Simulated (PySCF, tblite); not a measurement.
# C₅H₁₁FGe: geometry, infrared bands and NMR shifts

Wanted: the infrared bands and NMR shifts of C₅H₁₁FGe (`F[C@@H]([CH2][GeH3])C1CC1`), by calculation.

Computed with tblite 0.8.0 and PySCF 2.14.0, with density-fitted response routines of our own, on a single molecule in the gas phase. Atoms count from 0, in the outputs and in this text.

## Step 1: The starting structure

18 atoms, charge 0, multiplicity 1; geometry from: force field or distance geometry start.

Bonds of the start (Å): F0–C1 1.40, C1–C2 1.52, C2–Ge3 1.95, C1–C4 1.49, C4–C5 1.49, C5–C6 1.53, C6–C4 1.52, C1–H7 1.08, C2–H8 1.13, C2–H9 1.10, Ge3–H10 1.57, Ge3–H11 1.54, Ge3–H12 1.55, C4–H13 1.10, C5–H14 1.08, C5–H15 1.14, C6–H16 1.11, C6–H17 1.09.

## Step 2: Geometry optimisation with GFN2-xTB

Job settings and geometry (Å):

```
{"job": {"kind": "relax", "xc": "GFN2-xTB", "basis": "xTB"}, "charge": 0, "multiplicity": 1}
F      0.814200     1.610800     0.595300
C      0.200900     0.493600     0.005700
C      1.108000    -0.675300     0.354700
Ge     2.865600    -0.309200    -0.414200
C     -1.164100     0.406600     0.607700
C     -2.167100    -0.635600     0.268400
C     -2.264900     0.743800    -0.392300
H      0.180800     0.617400    -1.068500
H      0.710300    -1.562200    -0.217300
H      1.125500    -0.906700     1.430300
H      3.877200    -1.444900    -0.034800
H      2.686500    -0.198600    -1.939900
H      3.406000     1.036900     0.128000
H     -1.295800     0.942200     1.561000
H     -1.973800    -1.484900    -0.374000
H     -3.030700    -0.789100     0.990800
H     -3.074200     1.428400    -0.056800
H     -2.013300     0.733300    -1.455700
```

The run is started by

```bash
$ OMP_NUM_THREADS=1 python probes_run.py task.json out
```

One launch serves the whole session: the jobs run in the order shown.

The program printed:

```text
step      E/eV     max force
  0    -623.76691    2.084
  1    -624.00250    0.798
  2    -624.09936    0.539
  3    -624.13569    0.439
  4    -624.16130    0.468
  5    -624.17776    0.316
  6    -624.19240    0.344
  7    -624.20149    0.223
  8    -624.20853    0.253
  9    -624.21406    0.195
 10    -624.21817    0.132
 11    -624.22108    0.174
 12    -624.22439    0.198
 13    -624.22860    0.170
 14    -624.23290    0.144
 15    -624.23654    0.149
 16    -624.23983    0.165
 17    -624.24347    0.175
 18    -624.24786    0.195
 19    -624.25279    0.166
 20    -624.25789    0.176
 21    -624.26298    0.198
 22    -624.26765    0.168
 23    -624.27155    0.120
 24    -624.27512    0.156
 25    -624.27850    0.162
 26    -624.28161    0.124
 27    -624.28460    0.154
 28    -624.28739    0.157
 29    -624.29002    0.146
 30    -624.29278    0.136
 31    -624.29560    0.120
 32    -624.29798    0.116
 33    -624.29970    0.095
 34    -624.30105    0.109
 35    -624.30239    0.089
 36    -624.30371    0.089
 37    -624.30474    0.063
 38    -624.30553    0.063
 39    -624.30634    0.072
 40    -624.30732    0.073
 41    -624.30842    0.075
 42    -624.30954    0.077
 43    -624.31068    0.084
 44    -624.31193    0.082
 45    -624.31322    0.105
 46    -624.31433    0.076
 47    -624.31523    0.068
 48    -624.31610    0.076
 49    -624.31701    0.062
 50    -624.31777    0.064
 51    -624.31841    0.065
 52    -624.31903    0.073
 53    -624.31982    0.073
 54    -624.32080    0.070
 55    -624.32181    0.064
 56    -624.32266    0.069
 57    -624.32336    0.083
 58    -624.32413    0.073
 59    -624.32517    0.070
 60    -624.32649    0.082
 61    -624.32798    0.094
 62    -624.32943    0.088
 63    -624.33072    0.093
 64    -624.33184    0.079
 65    -624.33268    0.082
 66    -624.33350    0.070
 67    -624.33418    0.055
 68    -624.33487    0.066
 69    -624.33559    0.075
 70    -624.33635    0.069
 71    -624.33679    0.041
 72    -624.33705    0.041
 73    -624.33730    0.046
 74    -624.33768    0.071
 75    -624.33817    0.072
 76    -624.33860    0.044
 77    -624.33888    0.034
 78    -624.33905    0.025
 79    -624.33919    0.029
 80    -624.33928    0.016
 81    -624.33932    0.013
 82    -624.33935    0.013
 83    -624.33939    0.016
 84    -624.33941    0.013
 85    -624.33943    0.007
```

Along the way: (not every step is listed)

| step | energy from step 0 (eV) | largest force (eV/Å) |
| --- | --- | --- |
| 0 | 0.0000 | 2.0845 |
| 1 | -0.2356 | 0.7978 |
| 2 | -0.3324 | 0.5394 |
| 3 | -0.3688 | 0.4391 |
| 4 | -0.3944 | 0.4682 |
| 5 | -0.4108 | 0.3165 |
| 6 | -0.4255 | 0.3444 |
| 7 | -0.4346 | 0.2225 |
| 8 | -0.4416 | 0.2528 |
| 15 | -0.4696 | 0.1487 |
| 22 | -0.5007 | 0.1685 |
| 29 | -0.5231 | 0.1461 |
| 36 | -0.5368 | 0.0887 |
| 43 | -0.5438 | 0.0844 |
| 50 | -0.5509 | 0.0642 |
| 57 | -0.5564 | 0.0828 |
| 64 | -0.5649 | 0.0792 |
| 71 | -0.5699 | 0.0409 |
| 78 | -0.5721 | 0.0253 |
| 80 | -0.5724 | 0.0158 |
| 81 | -0.5724 | 0.0130 |
| 82 | -0.5724 | 0.0131 |
| 83 | -0.5725 | 0.0158 |
| 84 | -0.5725 | 0.0127 |
| 85 | -0.5725 | 0.0071 |

Close pairs (by a distance rule), those that changed most:

| bond | before (Å) | after (Å) | change (Å) |
| --- | --- | --- | --- |
| Ge3–H10 | 1.568 | 1.498 | -0.069 |
| Ge3–H12 | 1.549 | 1.487 | -0.061 |
| C5–H15 | 1.136 | 1.079 | -0.057 |
| Ge3–H11 | 1.540 | 1.493 | -0.047 |
| C2–H8 | 1.128 | 1.089 | -0.039 |
| C5–C6 | 1.533 | 1.496 | -0.037 |
| C6–H16 | 1.112 | 1.079 | -0.033 |
| C2–Ge3 | 1.953 | 1.978 | +0.025 |

The next job starts from the end point, and lists it.

## Step 3: Vibrational analysis with GFN2-xTB

Job settings and geometry (Å):

```
{"job": {"kind": "ir", "xc": "GFN2-xTB", "basis": "xTB"}, "charge": 0, "multiplicity": 1}
F      0.784567     1.547001    -0.194339
C      0.151015     0.298115    -0.226368
C      1.122655    -0.701621     0.373324
Ge     2.941902    -0.243480    -0.253765
C     -1.163005     0.388909     0.499195
C     -2.261121    -0.566655     0.139157
C     -2.386102     0.880835    -0.217789
H     -0.005917     0.093480    -1.292351
H      0.830534    -1.711670     0.089783
H      1.085201    -0.642865     1.462065
H      3.874962    -1.390299    -0.011234
H      2.917827     0.022975    -1.722697
H      3.478657     0.953378     0.446857
H     -1.052830     0.660680     1.542284
H     -2.076108    -1.273815    -0.655551
H     -2.876755    -0.959298     0.933446
H     -3.087629     1.488903     0.331424
H     -2.286611     1.161746    -1.255098
```

The program printed:

```text
mode    cm-1     km/mol
  1      51.5      0.15
  2      60.2      0.91
  3     115.3      1.03
  4     157.8      1.35
  5     178.3      4.52
  6     282.9      2.62
  7     326.2      1.80
  8     443.4     29.83
  9     460.2     21.13
 10     485.8     44.98
 11     541.7     30.68
 12     654.3     57.20
 13     775.0    360.81
 14     778.0     70.48
 15     794.1     15.54
 16     853.7     71.59
 17     859.4    109.12
 18     862.2     62.02
 19     877.3     12.83
 20     936.2     72.96
 21     992.2      8.55
 22    1015.3     14.56
 23    1048.9     26.27
 24    1073.0      0.67
 25    1078.7      1.94
 26    1098.2      0.33
 27    1121.5     13.59
 28    1152.7      0.15
 29    1166.6      8.77
 30    1208.9     15.71
 31    1248.2      1.63
 32    1275.9     11.50
 33    1294.1     12.57
 34    1397.0      4.70
 35    1439.6      0.24
 36    1454.6      1.31
 37    1492.3      0.36
 38    1997.0    177.76
 39    2076.6    454.36
 40    2120.5    398.02
 41    2910.0     35.79
 42    2969.5     38.06
 43    2993.1     24.32
 44    3049.6     21.71
 45    3089.4     20.98
 46    3094.7     12.61
 47    3098.5     16.66
 48    3115.2     56.43
```

Which atoms move in the most intense modes:

| cm⁻¹ | km/mol | atoms |
| --- | --- | --- |
| 775 | 360.8 | H12 34 %, H11 31 %, H10 28 % |
| 778 | 70.5 | C2 27 %, H8 22 %, H9 14 %, F0 10 % |
| 854 | 71.6 | H15 21 %, H10 14 %, H14 13 %, H13 12 % |
| 859 | 109.1 | H11 42 %, H12 38 %, H10 13 % |
| 936 | 73.0 | C1 38 %, F0 18 %, H8 13 % |
| 1997 | 177.8 | H10 61 %, H11 26 %, H12 12 % |
| 2077 | 454.4 | H11 60 %, H10 35 % |
| 2120 | 398.0 | H12 83 %, H11 12 % |

## Step 4: NMR shieldings: PBE0/pcSseg-1

The job, as its differences from that of step 3:

```diff
@@ -1,2 +1,2 @@
-{"job": {"kind": "ir", "xc": "GFN2-xTB", "basis": "xTB"}, "charge": 0, "multiplicity": 1}
+{"job": {"kind": "nmr", "xc": "PBE0", "basis": "pcSseg-1"}, "charge": 0, "multiplicity": 1}
 F      0.784567     1.547001    -0.194339
```

With the program's defaults for keys left out, this is: GIAO PBE0/pcSseg-1 NMR shielding, non-relativistic, gas phase.

The program printed:

```text
coarse grid: 65808 points
cycle   1  E = -2373.0178102182  dE =  1.128e-01  |g| = 9.756e-01  |ddm| = 3.747e+00
cycle   2  E = -2372.9775688242  dE =  4.024e-02  |g| = 1.063e+00  |ddm| = 1.106e+00
cycle   3  E = -2373.1060195487  dE = -1.285e-01  |g| = 1.263e-01  |ddm| = 6.951e-01
cycle   4  E = -2373.1078976189  dE = -1.878e-03  |g| = 5.725e-02  |ddm| = 1.006e-01
cycle   5  E = -2373.1083505110  dE = -4.529e-04  |g| = 5.842e-03  |ddm| = 4.301e-02
cycle   6  E = -2373.1083577570  dE = -7.246e-06  |g| = 1.807e-03  |ddm| = 7.464e-03
final grid: 139776 points
cycle   7  E = -2373.1083685833  dE =  5.156e-07  |g| = 2.338e-03  |ddm| = 3.906e-03
cycle   8  E = -2373.1083674347  dE =  1.149e-06  |g| = 3.175e-03  |ddm| = 5.027e-03
cycle   9  E = -2373.1083699632  dE = -2.529e-06  |g| = 2.406e-04  |ddm| = 2.890e-03
cycle  10  E = -2373.1083699711  dE = -7.861e-09  |g| = 2.839e-05  |ddm| = 1.466e-04
cycle  11  E = -2373.1083699712  dE = -1.301e-10  |g| = 3.963e-06  |ddm| = 2.604e-05
converged SCF energy = -2373.1083699712

GIAO shielding tensors (ppm)
atom      isotropic    diamagn.    paramagn.     s11        s22        s33       span
  0 F      352.558     476.982    -124.424    300.647    377.367    379.661     79.013
  1 C       84.447     243.465    -159.018     48.025     79.045    126.272     78.247
  2 C      165.149     251.689     -86.540    140.778    162.643    192.024     51.245
  3 Ge    1576.884    2753.733   -1176.849   1512.134   1549.137   1669.382    157.248
  4 C      165.863     246.429     -80.567    133.453    148.216    215.919     82.465
  5 C      183.331     253.486     -70.155    156.246    180.217    213.529     57.282
  6 C      179.798     254.733     -74.935    149.743    176.344    213.306     63.563
  7 H       28.029      33.010      -4.981     25.424     28.533     30.129      4.705
  8 H       30.392      31.740      -1.349     24.164     30.587     36.424     12.259
  9 H       30.054      31.958      -1.904     25.139     30.505     34.517      9.377
 10 H       28.274      28.143       0.130     21.515     22.640     40.666     19.151
 11 H       28.244      28.798      -0.554     21.392     23.897     39.443     18.050
 12 H       28.075      28.806      -0.731     20.887     23.792     39.546     18.659
 13 H       30.749      31.992      -1.243     24.330     29.515     38.402     14.072
 14 H       31.666      31.981      -0.316     26.169     29.044     39.784     13.615
 15 H       31.154      30.524       0.630     25.741     26.329     41.391     15.649
 16 H       31.037      30.282       0.755     25.229     26.408     41.474     16.245
 17 H       31.237      31.670      -0.433     25.540     28.467     39.705     14.165
```

It took 42 s on 1 thread of Arm Neoverse V1, shared host; peak memory 0.83 GiB.

The references, computed at this level on geometries of the same kind, shield at (ppm): 1H TMS 31.72, 13C TMS 186.9, 19F CFCl3 170.9, 73Ge GeMe4 1331. Their shielding less the atom's gives the shift. The references are single molecules in the gas phase, so shifts against H2O, NH3, PH3, H3PO4 or CFCl3 are not on the usual liquid scales and can be off by tens of ppm. Atoms listed in one row are averaged.

| atoms | environment | σ (ppm) | δ (ppm) |
| --- | --- | --- | --- |
| C1 | sp3 CH bonded to F | 84.4 | 102.5 |
| C2 | sp3 CH2 bonded to Ge | 165.1 | 21.8 |
| C4 | three-membered-ring carbon | 165.9 | 21.1 |
| C6 | three-membered-ring carbon | 179.8 | 7.1 |
| C5 | three-membered-ring carbon | 183.3 | 3.6 |
| H7 | hydrogen on an sp3 CH bonded to F | 28.03 | 3.69 |
| H10, H11, H12 | hydrogen on a germanium bonded to C | 28.20 | 3.52 |
| H9 | hydrogen on an sp3 CH2 bonded to Ge | 30.05 | 1.66 |
| H8 | hydrogen on an sp3 CH2 bonded to Ge | 30.39 | 1.33 |
| H13 | hydrogen on a three-membered-ring carbon | 30.75 | 0.97 |
| H16 | hydrogen on a three-membered-ring carbon | 31.04 | 0.68 |
| H15 | hydrogen on a three-membered-ring carbon | 31.15 | 0.56 |
| H17 | hydrogen on a three-membered-ring carbon | 31.24 | 0.48 |
| H14 | hydrogen on a three-membered-ring carbon | 31.67 | 0.05 |
| F0 | fluorine on an sp3 carbon | 352.6 | -181.6 |
| Ge3 | germanium bonded to C, 3 H | 1577 | -246 |

Charges from the same density, by scheme (e):

| atoms | Mulliken | IAO | Hirshfeld | ESP fit |
| --- | --- | --- | --- | --- |
| F0 | -0.35 | -0.34 | -0.11 | -0.25 |
| C1 | 0.23 | 0.19 | 0.06 | 0.19 |
| C2 | -0.48 | -0.51 | -0.16 | -0.33 |
| Ge3 | 0.27 | 0.49 | 0.29 | 0.32 |
| C4 | -0.28 | -0.14 | -0.05 | -0.19 |
| C5 | -0.19 | -0.29 | -0.09 | -0.35 |
| C6 | -0.18 | -0.29 | -0.09 | -0.27 |

Mayer bond orders: F0–C1 0.83, C1–C2 0.99, C2–Ge3 0.91, C1–C4 1.01, C4–C5 0.93, C5–C6 0.98, C6–C4 0.95.

Ring of atoms C4, C5, C6: NICS(0) -43.2, NICS(1) -8.7, NICS(1)zz -22.4 ppm (means of both faces).

In rings of three or four atoms NICS is ruled by the nearby σ bonds, so it says little on aromaticity.

## Step 5: What came out

| quantity | value |
| --- | --- |
| strongest single infrared mode (GFN2-xTB) | 2077 cm⁻¹, 454 km/mol |
| zero-point energy (GFN2-xTB) | 88.0 kcal/mol |
| 13C shifts against TMS (PBE0/pcSseg-1) | 102.5, 21.8, 21.1, 7.1, 3.6 ppm |
| 1H shifts against TMS (PBE0/pcSseg-1, means over atoms taken as alike) | 3.69, 3.52, 1.66, 1.33, 0.97, 0.68, 0.56, 0.48, 0.05 ppm |
| 19F shifts against CFCl3 (PBE0/pcSseg-1) | -181.6 ppm |
| 73Ge shifts against GeMe4 (PBE0/pcSseg-1) | -246 ppm |

**Reading.** The optimisation took 85 steps and gained 0.573 eV; among the close pairs (by a distance rule), Ge3–H10 changed most, from 1.568 to 1.498 Å. All 48 modes are real, so the xTB geometry is a minimum. The strongest single mode, at 2077 cm⁻¹, moves mainly H11 and H10. GFN2-xTB is a fitted tight-binding method: band positions and strengths are rough. Its intensities can rank the bands wrongly. C1 (sp3 CH bonded to F) lies farthest downfield among carbon, at 102.5 ppm; deshielded by the electronegative neighbour. H7 (hydrogen on an sp3 CH bonded to F) lies farthest downfield among hydrogen, at 3.69 ppm; its carbon carries F, an electronegative neighbour. At PBE0/pcSseg-1: The widest tensor belongs to Ge3: span 157 ppm, with a paramagnetic part of -1177 ppm. Spin-orbit coupling is left out, which matters for shieldings and couplings at and beside the heavy atoms.
